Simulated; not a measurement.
# ZrTl2: one candidate structure, part 2 of 3

Where does ZrTl2 go from the start given, CaC2 type (I4/mmm, No. 139)?

DFT PBE, scalar-relativistic, plane waves, PAW. The steps go on from the part before.

**3. Rough relaxation on the coarse mesh**

input.yaml, as its differences from that of step 2:

```diff
@@ -22 +22,6 @@
   eigenvalues: true
+relax:
+  adjacent_minimum: "off"
+  f_tol: 0.04
+  max_steps: 70
+  cell: { stress_tol: 0.4 }
```

Started as:

```bash
$ dft run input.yaml --threads 1 --pin off --max-ram 2560MiB --backend cpu --events-out ev --progress --plain --runs-dir out
```

Output:

```text
Warning: RAYON_NUM_THREADS=1 ignored (pool sized by the plan → 1); use --threads N
Engine: dft, x86_64-unknown-linux-gnu
Pseudopotentials: kind: paw
Pseudopotential: Zr, paw, valence charge 12, recommended cutoff 420 eV (normal), Zr.paw
Pseudopotential: Tl, paw, valence charge 13, recommended cutoff 420 eV (normal), Tl.paw
Functional definition: PBE
  parameter kappa = 0.804
  parameter beta = 0.06672455060314922
  exchange = pbe_x(kappa = kappa, mu = beta*pi^2/3)
  correlation = pbe_c(beta = beta)
Crystal: 3 atoms, lattice volume = 78.382 Å³
Basis set: ecut = 420 eV, 1565 PW (Γ), exchange–correlation on 72×72×72 points (8 copies of the dense FFT grid, shifted against one another)
Bands: 23, of which v1, the nominal top of the filled ones, is band 19 counted from 1 (18 counted from 0)
Symmetry: 16 space group operations
Space group: I4/mmm (ITA 139), of the structure as read, at distance tolerance 4.3e-5 Å
k-points: 30 of 216
Non-local potential: Zr, projectors of the file, l = 0: 3, l = 1: 2, l = 2: 2, l = 3: 2
Non-local potential: Tl, projectors of the file, l = 0: 2, l = 1: 2, l = 2: 2, l = 3: 1
PAW form: soft (Blöchl's): semilocal exchange-correlation on the pseudo side does not see the compensation charge
PAW one-centre angular grid: Zr, 590 points (default); XC on 64 Gauss nodes
PAW one-centre angular grid: Tl, 590 points (default); XC on 64 Gauss nodes
Initial density: superposition of atomic densities (neutral atoms: chi_scale 0, normalization atom), corrected by the library's trained network
Initial wavefunctions: pseudopotential atomic-orbital guess
Functional: x = pbe(κ = 0.804, μ = 0.2195149727645171), c = pbe(β = 0.06672455060314922)
SCF iter   1: F=—  HF=-27003.057198 eV  |F-HF|=—  |Δ(HF+E_count)|=         —  Δρ=8.19e-2  dr2=3.84e0  ethr=1.77e-3  ⟨swp⟩=6.4  Hψ=4085  notcnv=0
preconditioner: auto → Kerker (q_TF=auto, 2.418 Å⁻¹)  [metal: Δε(μ)=0.045 eV  Ē_g=10.835 eV  σ=0.100 eV  W_gap=0.24  n_scr=14 (ndim 8)  ℏωp=20.5 eV  f_vac=0.000  D(μ)=4.22/eV (n_scr^D=34)]
SCF iter   2: F=—  HF=-27001.996190 eV  |F-HF|=—  |Δ(HF+E_count)|=    1.06e0  Δρ=4.18e-2  dr2=1.07e0  ethr=1.77e-3  ⟨swp⟩=2.3  Hψ=1507  notcnv=0  defer=1
SCF iter   3: F=—  HF=-27001.716164 eV  |F-HF|=—  |Δ(HF+E_count)|=   2.80e-1  Δρ=7.38e-3  dr2=5.81e-2  ethr=1.77e-3  ⟨swp⟩=2.0  Hψ=1259  notcnv=0  defer=1
SCF iter   4: F=—  HF=-27001.704876 eV  |F-HF|=—  |Δ(HF+E_count)|=   1.13e-2  Δρ=1.96e-3  dr2=4.57e-3  ethr=1.53e-4  ⟨swp⟩=2.3  Hψ=1173  notcnv=0  defer=1
SCF iter   5: F=—  HF=-27001.705030 eV  |F-HF|=—  |Δ(HF+E_count)|=   1.54e-4  Δρ=6.64e-4  dr2=5.75e-4  ethr=1.20e-5  ⟨swp⟩=2.1  Hψ=1083  notcnv=0  defer=1
SCF iter   6: F=—  HF=-27001.705151 eV  |F-HF|=—  |Δ(HF+E_count)|=   1.21e-4  Δρ=2.29e-4  dr2=6.51e-5  ethr=1.51e-6  ⟨swp⟩=2.3  Hψ=1066  notcnv=0  defer=1
SCF iter   7: F=—  HF=-27001.705186 eV  |F-HF|=—  |Δ(HF+E_count)|=   3.57e-5  Δρ=5.68e-5  dr2=3.53e-6  ethr=1.71e-7  ⟨swp⟩=2.1  Hψ=924  notcnv=0  defer=1
SCF iter   8: F=—  HF=-27001.705188 eV  |F-HF|=—  |Δ(HF+E_count)|=   1.33e-6  Δρ=1.61e-5  dr2=2.21e-7  ethr=9.29e-9  ⟨swp⟩=2.6  Hψ=1362  notcnv=0  defer=1
SCF iter   9: F=-27001.705188 eV  HF=-27001.705188 eV  |F-HF|=5.92e-9  |Δ(HF+E_count)|=   1.40e-7  Δρ=3.94e-6  dr2=1.45e-8  ethr=2.63e-10  ⟨swp⟩=7.5  Hψ=3460  notcnv=0
SCF 1 converged in 9 iterations: F = -27001.705188 eV  dr2 = 1.45e-8
relax step   1: F+E_penalty+E_count = -27001.70518771 eV  Δ(F+E_penalty+E_count) = +0.000e0 eV  max|allowed force component| = 2.473e2 eV/Å  Δτ_max = 0.0000 Å  P = +233.087 GPa  Ω = 78.382 Å³  (9 SCF iters, dr2 threshold 1.00e-7 eV, accepted)
Crystal: 3 atoms, lattice volume = 79.534 Å³
Basis set: ecut = 420 eV, 1581 PW (Γ), exchange–correlation on 72×72×72 points (8 copies of the dense FFT grid, shifted against one another)
Initial density: handed on by an earlier stage of this run
Initial wavefunctions: those handed on with the density
iter 1 solved again at ethr=1.29e-3 eV; its pass at ethr=3.10e-3 eV (dr2=4.91e-1 eV) is discarded
SCF iter   1: F=—  HF=-27056.588738 eV  |F-HF|=—  |Δ(HF+E_count)|=         —  Δρ=4.72e-2  dr2=4.91e-1  ethr=1.29e-3  ⟨swp⟩=1.0  Hψ=4751  notcnv=0
preconditioner: auto → Kerker (q_TF=auto, 2.412 Å⁻¹)  [metal: Δε(μ)=0.064 eV  Ē_g=11.555 eV  σ=0.100 eV  W_gap=0.33  n_scr=14 (ndim 8)  ℏωp=22.8 eV  f_vac=0.000  D(μ)=2.48/eV (n_scr^D=14)]
SCF iter   2: F=—  HF=-27056.569875 eV  |F-HF|=—  |Δ(HF+E_count)|=   1.89e-2  Δρ=2.59e-2  dr2=1.53e-1  ethr=1.29e-3  ⟨swp⟩=2.0  Hψ=924  notcnv=0
SCF iter   3: F=—  HF=-27056.582448 eV  |F-HF|=—  |Δ(HF+E_count)|=   1.26e-2  Δρ=2.25e-3  dr2=2.86e-3  ethr=4.02e-4  ⟨swp⟩=2.0  Hψ=1275  notcnv=0
SCF iter   4: F=—  HF=-27056.582526 eV  |F-HF|=—  |Δ(HF+E_count)|=   7.84e-5  Δρ=5.38e-4  dr2=4.78e-4  ethr=7.54e-6  ⟨swp⟩=2.6  Hψ=1142  notcnv=0
SCF iter   5: F=—  HF=-27056.582493 eV  |F-HF|=—  |Δ(HF+E_count)|=   3.26e-5  Δρ=2.34e-4  dr2=8.75e-5  ethr=1.26e-6  ⟨swp⟩=2.0  Hψ=825  notcnv=0
SCF iter   6: F=—  HF=-27056.582488 eV  |F-HF|=—  |Δ(HF+E_count)|=   5.06e-6  Δρ=9.30e-5  dr2=1.55e-5  ethr=2.30e-7  ⟨swp⟩=2.1  Hψ=899  notcnv=0
SCF iter   7: F=—  HF=-27056.582488 eV  |F-HF|=—  |Δ(HF+E_count)|=   7.66e-7  Δρ=2.31e-5  dr2=4.97e-7  ethr=4.08e-8  ⟨swp⟩=2.4  Hψ=979  notcnv=0
SCF iter   8: F=-27056.582488 eV  HF=-27056.582488 eV  |F-HF|=4.86e-9  |Δ(HF+E_count)|=   1.17e-7  Δρ=6.00e-6  dr2=4.17e-8  ethr=7.89e-10  ⟨swp⟩=6.0  Hψ=2907  notcnv=0
SCF 2 converged in 8 iterations: F = -27056.582488 eV  dr2 = 4.17e-8
relax step   2: F+E_penalty+E_count = -27056.58248778 eV  Δ(F+E_penalty+E_count) = -5.488e1 eV  max|allowed force component| = 5.637e1 eV/Å  Δτ_max = 0.1949 Å  P = +67.690 GPa  Ω = 79.534 Å³  energy of the carried Pulay correction = -3.111e-3 eV  (8 SCF iters, dr2 threshold 3.00e-7 eV, accepted)
Crystal: 3 atoms, lattice volume = 82.444 Å³
Basis set: ecut = 420 eV, 1645 PW (Γ), exchange–correlation on 72×72×72 points (8 copies of the dense FFT grid, shifted against one another)
iter 1 solved again at ethr=1.19e-4 eV; its pass at ethr=3.10e-3 eV (dr2=4.51e-2 eV) is discarded
SCF iter   1: F=—  HF=-27063.191764 eV  |F-HF|=—  |Δ(HF+E_count)|=         —  Δρ=9.40e-3  dr2=4.58e-2  ethr=1.19e-4  ⟨swp⟩=1.7  Hψ=4410  notcnv=0
preconditioner: auto → Kerker (q_TF=auto, 2.398 Å⁻¹)  [metal: Δε(μ)=0.027 eV  Ē_g=10.916 eV  σ=0.100 eV  W_gap=0.15  n_scr=14 (ndim 8)  ℏωp=22.4 eV  f_vac=0.000  D(μ)=2.88/eV (n_scr^D=22)]
SCF iter   2: F=—  HF=-27063.184640 eV  |F-HF|=—  |Δ(HF+E_count)|=   7.12e-3  Δρ=5.02e-3  dr2=1.22e-2  ethr=1.19e-4  ⟨swp⟩=1.8  Hψ=734  notcnv=0
SCF iter   3: F=—  HF=-27063.181728 eV  |F-HF|=—  |Δ(HF+E_count)|=   2.91e-3  Δρ=6.64e-4  dr2=4.99e-4  ethr=3.21e-5  ⟨swp⟩=3.0  Hψ=1239  notcnv=0
SCF iter   4: F=—  HF=-27063.181610 eV  |F-HF|=—  |Δ(HF+E_count)|=   1.17e-4  Δρ=1.59e-4  dr2=3.77e-5  ethr=1.31e-6  ⟨swp⟩=2.1  Hψ=850  notcnv=0
SCF iter   5: F=—  HF=-27063.181602 eV  |F-HF|=—  |Δ(HF+E_count)|=   8.09e-6  Δρ=4.98e-5  dr2=2.25e-6  ethr=9.92e-8  ⟨swp⟩=2.8  Hψ=1209  notcnv=0
SCF iter   6: F=-27063.181602 eV  HF=-27063.181602 eV  |F-HF|=3.12e-8  |Δ(HF+E_count)|=   4.63e-8  Δρ=1.57e-5  dr2=2.92e-7  ethr=7.89e-10  ⟨swp⟩=7.2  Hψ=3351  notcnv=0
SCF 3 converged in 6 iterations: F = -27063.181602 eV  dr2 = 2.92e-7
relax step   3: F+E_penalty+E_count = -27063.18160218 eV  Δ(F+E_penalty+E_count) = -6.599e0 eV  max|allowed force component| = 3.147e1 eV/Å  Δτ_max = 0.0306 Å  P = +36.064 GPa  Ω = 82.444 Å³  energy of the carried Pulay correction = -1.077e-2 eV  (6 SCF iters, dr2 threshold 3.00e-7 eV, accepted)
[... from here on, the SCF cycles and remarks between the steps are left out ...]
relax step   4: F+E_penalty+E_count = -27067.78001450 eV  Δ(F+E_penalty+E_count) = -4.598e0 eV  max|allowed force component| = 1.394e1 eV/Å  Δτ_max = 0.0586 Å  P = +15.036 GPa  Ω = 82.327 Å³  energy of the carried Pulay correction = -1.047e-2 eV  (7 SCF iters, dr2 threshold 3.00e-7 eV, accepted)
relax step   5: F+E_penalty+E_count = -27069.65598160 eV  Δ(F+E_penalty+E_count) = -1.876e0 eV  max|allowed force component| = 6.875e0 eV/Å  Δτ_max = 0.0568 Å  P = +7.079 GPa  Ω = 80.103 Å³  energy of the carried Pulay correction = -4.633e-3 eV  (6 SCF iters, dr2 threshold 3.00e-7 eV, accepted)
relax step   6: F+E_penalty+E_count = -27070.57014405 eV  Δ(F+E_penalty+E_count) = -9.142e-1 eV  max|allowed force component| = 3.249e0 eV/Å  Δτ_max = 0.0610 Å  P = +3.927 GPa  Ω = 77.132 Å³  energy of the carried Pulay correction = +3.429e-3 eV  (6 SCF iters, dr2 threshold 3.00e-7 eV, accepted)
relax step   7: F+E_penalty+E_count = -27070.99484221 eV  Δ(F+E_penalty+E_count) = -4.247e-1 eV  max|allowed force component| = 9.228e-1 eV/Å  Δτ_max = 0.0758 Å  P = -0.905 GPa  Ω = 79.274 Å³  energy of the carried Pulay correction = -2.414e-3 eV  (6 SCF iters, dr2 threshold 3.00e-7 eV, accepted)
relax step   8: F+E_penalty+E_count = -27071.04836401 eV  Δ(F+E_penalty+E_count) = -5.352e-2 eV  max|allowed force component| = 1.932e-1 eV/Å  Δτ_max = 0.0575 Å  P = -0.299 GPa  Ω = 79.060 Å³  energy of the carried Pulay correction = -1.839e-3 eV  (6 SCF iters, dr2 threshold 3.00e-7 eV, accepted)
relax step   9: F+E_penalty+E_count = -27071.07885937 eV  Δ(F+E_penalty+E_count) = -3.050e-2 eV  max|allowed force component| = 6.085e-2 eV/Å  Δτ_max = 0.0051 Å  P = -0.233 GPa  Ω = 77.684 Å³  energy of the carried Pulay correction = +1.909e-3 eV  (6 SCF iters, dr2 threshold 3.00e-7 eV, accepted)
relax step  10: F+E_penalty+E_count = -27071.08084686 eV  Δ(F+E_penalty+E_count) = -1.987e-3 eV  max|allowed force component| = 5.216e-4 eV/Å  Δτ_max = 0.0045 Å  P = +0.017 GPa  Ω = 77.272 Å³  energy of the carried Pulay correction = +3.043e-3 eV  (5 SCF iters, dr2 threshold 2.31e-7 eV, accepted)
relax step  11: F+E_penalty+E_count = -27071.09338770 eV  Δ(F+E_penalty+E_count) = -1.254e-2 eV  max|allowed force component| = 4.828e-3 eV/Å  Δτ_max = 0.0000 Å  P = -0.091 GPa  Ω = 77.272 Å³  stress off target by 5.75e-1 GPa  SCF on the basis re-selected at this cell (its energy is not comparable with the rows above)  (5 SCF iters)
relax step  12: F+E_penalty+E_count = -27071.09884819 eV  Δ(F+E_penalty+E_count) = -5.460e-3 eV  max|allowed force component| = 2.689e-2 eV/Å  Δτ_max = 0.0026 Å  P = +0.384 GPa  Ω = 76.305 Å³  energy of the carried Pulay correction = +2.366e-4 eV  (5 SCF iters, dr2 threshold 3.00e-7 eV, accepted)
relax step  13: F+E_penalty+E_count = -27071.10323059 eV  Δ(F+E_penalty+E_count) = -4.382e-3 eV  max|allowed force component| = 1.656e-2 eV/Å  Δτ_max = 0.0003 Å  P = +0.357 GPa  Ω = 76.083 Å³  energy of the carried Pulay correction = +2.773e-4 eV  (5 SCF iters, dr2 threshold 3.00e-7 eV, accepted)
relax step  14: F+E_penalty+E_count = -27071.15371936 eV  Δ(F+E_penalty+E_count) = -5.049e-2 eV  max|allowed force component| = 1.308e-1 eV/Å  Δτ_max = 0.0022 Å  P = +0.251 GPa  Ω = 75.592 Å³  energy of the carried Pulay correction = +3.548e-4 eV  (6 SCF iters, dr2 threshold 3.00e-7 eV, accepted)
relax step  15: F+E_penalty+E_count = -27071.28383536 eV  Δ(F+E_penalty+E_count) = -1.301e-1 eV  max|allowed force component| = 1.803e-1 eV/Å  Δτ_max = 0.0043 Å  P = +1.402 GPa  Ω = 73.500 Å³  energy of the carried Pulay correction = +8.774e-4 eV  (6 SCF iters, dr2 threshold 3.00e-7 eV, accepted)
relax step  16: F+E_penalty+E_count = -27071.38042385 eV  Δ(F+E_penalty+E_count) = -9.659e-2 eV  max|allowed force component| = 4.967e-2 eV/Å  Δτ_max = 0.0069 Å  P = +2.349 GPa  Ω = 72.006 Å³  energy of the carried Pulay correction = +1.252e-3 eV  (6 SCF iters, dr2 threshold 3.00e-7 eV, accepted)
relax step  17: F+E_penalty+E_count = -27071.44949483 eV  Δ(F+E_penalty+E_count) = -6.907e-2 eV  max|allowed force component| = 1.196e-1 eV/Å  Δτ_max = 0.0076 Å  P = +0.661 GPa  Ω = 73.229 Å³  energy of the carried Pulay correction = +8.425e-4 eV  (5 SCF iters, dr2 threshold 3.00e-7 eV, accepted)
relax step  18: F+E_penalty+E_count = -27071.49442386 eV  Δ(F+E_penalty+E_count) = -4.493e-2 eV  max|allowed force component| = 1.024e-2 eV/Å  Δτ_max = 0.0272 Å  P = +1.177 GPa  Ω = 72.348 Å³  energy of the carried Pulay correction = +1.040e-3 eV  (6 SCF iters, dr2 threshold 3.00e-7 eV, accepted)
relax step  19: F+E_penalty+E_count = -27071.50533199 eV  Δ(F+E_penalty+E_count) = -1.091e-2 eV  max|allowed force component| = 1.225e-2 eV/Å  Δτ_max = 0.0116 Å  P = -0.013 GPa  Ω = 73.039 Å³  energy of the carried Pulay correction = +7.846e-4 eV  (5 SCF iters, dr2 threshold 3.00e-7 eV, accepted)
relax step  20: F+E_penalty+E_count = -27071.50683291 eV  Δ(F+E_penalty+E_count) = -1.501e-3 eV  max|allowed force component| = 6.295e-3 eV/Å  Δτ_max = 0.0038 Å  P = -0.058 GPa  Ω = 73.250 Å³  energy of the carried Pulay correction = +7.417e-4 eV  (5 SCF iters, dr2 threshold 3.00e-7 eV, accepted)
relax step  21: F+E_penalty+E_count = -27071.55616868 eV  Δ(F+E_penalty+E_count) = -4.934e-2 eV  max|allowed force component| = 3.319e-3 eV/Å  Δτ_max = 0.0000 Å  P = +0.957 GPa  Ω = 73.250 Å³  stress off target by 3.06e0 GPa  SCF on the basis re-selected at this cell (its energy is not comparable with the rows above)  (6 SCF iters)
relax step  22: F+E_penalty+E_count = -27071.58911032 eV  Δ(F+E_penalty+E_count) = -3.294e-2 eV  max|allowed force component| = 2.296e-2 eV/Å  Δτ_max = 0.0087 Å  P = +0.683 GPa  Ω = 73.791 Å³  energy of the carried Pulay correction = -1.553e-4 eV  (6 SCF iters, dr2 threshold 3.00e-7 eV, accepted)
relax step  23: F+E_penalty+E_count = -27071.61789150 eV  Δ(F+E_penalty+E_count) = -2.878e-2 eV  max|allowed force component| = 7.886e-2 eV/Å  Δτ_max = 0.0276 Å  P = +0.075 GPa  Ω = 75.035 Å³  energy of the carried Pulay correction = -5.026e-4 eV  (6 SCF iters, dr2 threshold 3.00e-7 eV, accepted)
relax step  24: F+E_penalty+E_count = -27071.64644023 eV  Δ(F+E_penalty+E_count) = -2.855e-2 eV  max|allowed force component| = 2.929e-1 eV/Å  Δτ_max = 0.0341 Å  P = +1.795 GPa  Ω = 72.934 Å³  energy of the carried Pulay correction = +8.309e-5 eV  (6 SCF iters, dr2 threshold 3.00e-7 eV, accepted)
relax step  25: F+E_penalty+E_count = -27071.68028401 eV  Δ(F+E_penalty+E_count) = -3.384e-2 eV  max|allowed force component| = 2.217e-1 eV/Å  Δτ_max = 0.0496 Å  P = +1.412 GPa  Ω = 74.236 Å³  energy of the carried Pulay correction = -2.874e-4 eV  (5 SCF iters, dr2 threshold 3.00e-7 eV, accepted)
relax step  26: F+E_penalty+E_count = -27071.69491669 eV  Δ(F+E_penalty+E_count) = -1.463e-2 eV  max|allowed force component| = 6.429e-4 eV/Å  Δτ_max = 0.0223 Å  P = +0.887 GPa  Ω = 74.542 Å³  energy of the carried Pulay correction = -3.749e-4 eV  (5 SCF iters, dr2 threshold 3.00e-7 eV, accepted)
relax step  27: F+E_penalty+E_count = -27071.69773444 eV  Δ(F+E_penalty+E_count) = -2.818e-3 eV  max|allowed force component| = 2.080e-2 eV/Å  Δτ_max = 0.0062 Å  P = -0.268 GPa  Ω = 75.900 Å³  energy of the carried Pulay correction = -7.448e-4 eV  (5 SCF iters, dr2 threshold 3.00e-7 eV, accepted)
Basis set: ecut = 420 eV, 1485 PW (Γ), exchange–correlation on 96×96×96 points (8 copies of the dense FFT grid, shifted against one another)
iter 1 solved again at ethr=3.05e-8 eV; its pass at ethr=3.10e-3 eV (dr2=1.16e-5 eV) is discarded
SCF iter   1: F=—  HF=-27071.702025 eV  |F-HF|=—  |Δ(HF+E_count)|=         —  Δρ=2.00e-4  dr2=6.13e-6  ethr=3.05e-8  ⟨swp⟩=3.0  Hψ=4831  notcnv=0
preconditioner: auto → Resta (q_TF=auto, 2.431 Å⁻¹)  ε∞=6.2  [insulator: Δε(μ)=0.257 eV  Ē_g=10.280 eV  σ=0.100 eV  W_gap=0.76  n_scr=20 (ndim 8)  ℏωp=23.3 eV  f_vac=0.000  D(μ)=0.67/eV (n_scr^D=2)  ε∞_Penn≈6.2]
SCF iter   2: F=—  HF=-27071.702046 eV  |F-HF|=—  |Δ(HF+E_count)|=   2.09e-5  Δρ=1.00e-4  dr2=1.11e-6  ethr=1.61e-8  ⟨swp⟩=2.0  Hψ=1002  notcnv=0
SCF iter   3: F=—  HF=-27071.702018 eV  |F-HF|=—  |Δ(HF+E_count)|=   2.81e-5  Δρ=2.08e-5  dr2=7.75e-8  ethr=2.92e-9  ⟨swp⟩=2.0  Hψ=1218  notcnv=0
SCF iter   4: F=—  HF=-27071.702018 eV  |F-HF|=—  |Δ(HF+E_count)|=   2.56e-7  Δρ=3.17e-6  dr2=1.23e-8  ethr=2.04e-10  ⟨swp⟩=2.0  Hψ=1233  notcnv=0
SCF iter   5: F=-27071.702018 eV  HF=-27071.702018 eV  |F-HF|=1.38e-10  |Δ(HF+E_count)|=  8.80e-10  Δρ=6.27e-7  dr2=1.96e-10  ethr=5.05e-12  ⟨swp⟩=3.0  Hψ=2601  notcnv=0
SCF 28 converged in 5 iterations: F = -27071.702018 eV  dr2 = 1.96e-10
relax step  28: F+E_penalty+E_count = -27071.70201826 eV  Δ(F+E_penalty+E_count) = -4.284e-3 eV  max|allowed force component| = 1.921e-2 eV/Å  Δτ_max = 0.0000 Å  P = -0.172 GPa  Ω = 75.900 Å³  stress off target by 2.50e-1 GPa  SCF on the basis re-selected at this cell (its energy is not comparable with the rows above)  (5 SCF iters)
basis re-selected at this cell: Δ(F+E_penalty+E_count) = -4.284e-3 eV, ΔP = +0.096 GPa vs the last step (what re-selecting the basis moved, of the pressure what is left beyond the Pulay correction that the steps carried, after the strain that the cell walked since its last selection, with what the two solves' SCF thresholds leave and, on support functions, any second-order correction that the steps lacked; it is no measure of the basis error at this ecutwfc). The dense FFT grid was sized anew with the basis: this SCF ran on 48×48×48 points, the steps before it on 45×45×45, so part of this shift can come from that change (see relax.cell in the input reference). This SCF's stress stands 2.50e-1 GPa from its target on what of the cell is left free (relax.cell.stress_tol is 4.00e-1 GPa) and its largest allowed force component is 1.92e-2 eV/Å (relax.f_tol is 4.00e-2 eV/Å): within both
SCF converged after 5 iterations
Free energy (F): -27071.702018 eV
Harris-Foulkes:  -27071.702018 eV  (|F-HF|=1.38e-10)
Internal energy: -27071.698685 eV  (E = F + TS)
E sigma→0 (E₀):  -27071.700352 eV
Entropy (-TS):   -0.003333 eV (-1.111 meV/atom)
Fermi energy:    12.519821 eV
--- Per-component energies (eV) ---
  E_band       = -54.473528
  E_kinetic    = 1001.602550
  E_local      = -2279.875187  (includes V_loc(G=0)·N_el)
  E_nonlocal   = 714.612771
  E_hartree    = 807.149571
  E_xc         = -621.841085
  E_vxc        = -474.099492  (∫ρ·V_xc dr)
  E_paw        = -23285.670176  (= ΣΔE_a)
  E_vpaw       = -631.013448  (= ΣTr[D̂ρ^β])
  E_aug_tail   = 0.000094  (compensation charges beyond the density's cutoff)
  E_ewald      = -3407.677223
  E_smearing   = -0.003333  (= −TS)
  E_closure    = 0.000000  (closes the sum)
  Σ components = -27071.702018   (vs F -27071.702018, Δ=0.00e0)
--- Forces (eV/Å), atoms counted from 1 ---
  atom   1  Zr    -0.00000000    -0.00000000     0.00000000
  atom   2  Tl    -0.00000000     0.00000000     0.01921471
  atom   3  Tl     0.00000000     0.00000000    -0.01921471
  max |Σ_I F_I| component: 1.04e-17 eV/Å
--- Stress (GPa, compression-positive) ---
       -0.250065       0.000000      -0.000000
        0.000000      -0.250065       0.000000
       -0.000000       0.000000      -0.016210
  P = ⅓ Tr σ = -0.1721 GPa (-1.721 kbar)
--- Band table (eV; the first three rows and the last of 30) ---
  k-point 0: bands = ["-36.9115", "-15.1128", "-14.7152", "-14.7152", "0.4942", "0.6674", "0.6759", "0.8958", "0.8958", "0.9054", "1.1115", "1.2146", "1.2146", "1.2429", "2.6134", "6.0708", "8.4916", "11.4785", "13.1859", "13.6458", "13.6458", "15.4696", "18.3258"]
  k-point 1: bands = ["-36.9007", "-15.0957", "-14.7851", "-14.7798", "0.6763", "0.7921", "0.8290", "0.8290", "0.9281", "0.9328", "0.9564", "1.1047", "1.1584", "1.1991", "3.4465", "6.4238", "9.4897", "11.9562", "12.6573", "13.3913", "13.9596", "14.0504", "14.9158"]
  k-point 2: bands = ["-36.8792", "-15.0627", "-14.9119", "-14.9068", "0.6504", "0.6613", "0.7357", "0.7612", "1.0690", "1.0797", "1.1210", "1.1416", "1.1535", "1.2612", "5.7674", "7.6585", "10.4179", "10.8267", "12.2830", "12.8808", "13.2549", "13.7109", "15.2606"]
  k-point 29: bands = ["-36.9115", "-15.1132", "-14.7152", "-14.7152", "0.4814", "0.6025", "0.6895", "0.9008", "0.9008", "0.9788", "1.1155", "1.2077", "1.2077", "1.2387", "3.1736", "4.4597", "11.2238", "11.4767", "12.2394", "13.9272", "13.9272", "15.4713", "15.6437"]
--- Relaxed structure (25 steps of the walk, 25 accepted, 3 SCFs on fresh bases) ---
  F+E_penalty+E_count = -27071.70201826 eV   max|allowed force component| = 1.921e-2 eV/Å   (the final SCF, on the basis selected at the relaxed cell)
  cell:  # Å, volume = 75.9005 Å³
    - [-1.7035004857084433, 1.7035004857084433, 6.538830633789115]
    - [1.7035004857084433, -1.7035004857084433, 6.538830633789115]
    - [1.7035004857084433, 1.7035004857084433, -6.538830633789115]
  atoms:
    - { symbol: Zr, position: [-1.773539469163456e-18, -1.7735394691634563e-18, -2.972717572222036e-34] }
    - { symbol: Tl, position: [0.6587133985331391, 0.6587133985331391, -2.128726476646024e-34] }
    - { symbol: Tl, position: [0.3412866014668607, 0.3412866014668607, 5.125960877502041e-35] }
```

Run time: 88 s. Hardware: 1 thread of Intel Xeon Platinum 8488C (Sapphire Rapids), shared host; peak memory 0.48 GiB.

Step by step:

| step | E - E(step 1) (eV/cell) | largest force component (eV/Å) | pressure (GPa) | volume (Å³) |
| --- | --- | --- | --- | --- |
| 1 | 0.0000 | 247.3183 | 233.09 | 78.38 |
| 2 | -54.8773 | 56.3742 | 67.69 | 79.53 |
| 3 | -61.4764 | 31.4715 | 36.06 | 82.44 |
| 4 | -66.0748 | 13.9381 | 15.04 | 82.33 |
| 5 | -67.9508 | 6.8747 | 7.08 | 80.10 |
| 6 | -68.8650 | 3.2487 | 3.93 | 77.13 |
| 7 | -69.2897 | 0.9228 | -0.91 | 79.27 |
| 8 | -69.3432 | 0.1932 | -0.30 | 79.06 |
| 9 | -69.3737 | 0.0609 | -0.23 | 77.68 |
| 10 | -69.3757 | 0.0005 | 0.02 | 77.27 |
| 11 | -69.3882 | 0.0048 | -0.09 | 77.27 |
| 12 | -69.3937 | 0.0269 | 0.38 | 76.30 |
| 13 | -69.3980 | 0.0166 | 0.36 | 76.08 |
| 14 | -69.4485 | 0.1308 | 0.25 | 75.59 |
| 15 | -69.5786 | 0.1803 | 1.40 | 73.50 |
| 16 | -69.6752 | 0.0497 | 2.35 | 72.01 |
| 17 | -69.7443 | 0.1196 | 0.66 | 73.23 |
| 18 | -69.7892 | 0.0102 | 1.18 | 72.35 |
| 19 | -69.8001 | 0.0122 | -0.01 | 73.04 |
| 20 | -69.8016 | 0.0063 | -0.06 | 73.25 |
| 21 | -69.8510 | 0.0033 | 0.96 | 73.25 |
| 22 | -69.8839 | 0.0230 | 0.68 | 73.79 |
| 23 | -69.9127 | 0.0789 | 0.07 | 75.03 |
| 24 | -69.9413 | 0.2929 | 1.79 | 72.93 |
| 25 | -69.9751 | 0.2217 | 1.41 | 74.24 |
| 26 | -69.9897 | 0.0006 | 0.89 | 74.54 |
| 27 | -69.9925 | 0.0208 | -0.27 | 75.90 |
| 28 | -69.9968 | 0.0192 | -0.17 | 75.90 |

Step 1 is the start. Steps 11, 21, 28 each repeat the geometry before them on a plane-wave basis chosen anew, so the energy can jump there without any move.

Lengths and angles in the start's conventional setting:

|  | before | after | change |
| --- | --- | --- | --- |
| a (Å) | 4.572 | 3.407 | -25.5 % |
| b (Å) | 4.572 | 3.407 | -25.5 % |
| c (Å) | 7.499 | 13.078 | +74.4 % |
| volume (Å³/atom) | 26.13 | 25.30 | -3.2 % |
| shortest distance (Å) | 1.395 | 3.180 | +128.0 % |
| space group (0.01 Å) | I4/mmm | I4/mmm | same |

The run keeps the 16 symmetry operations of the start, so it could not have lowered the symmetry.

(Continued in part 3 of 3.)
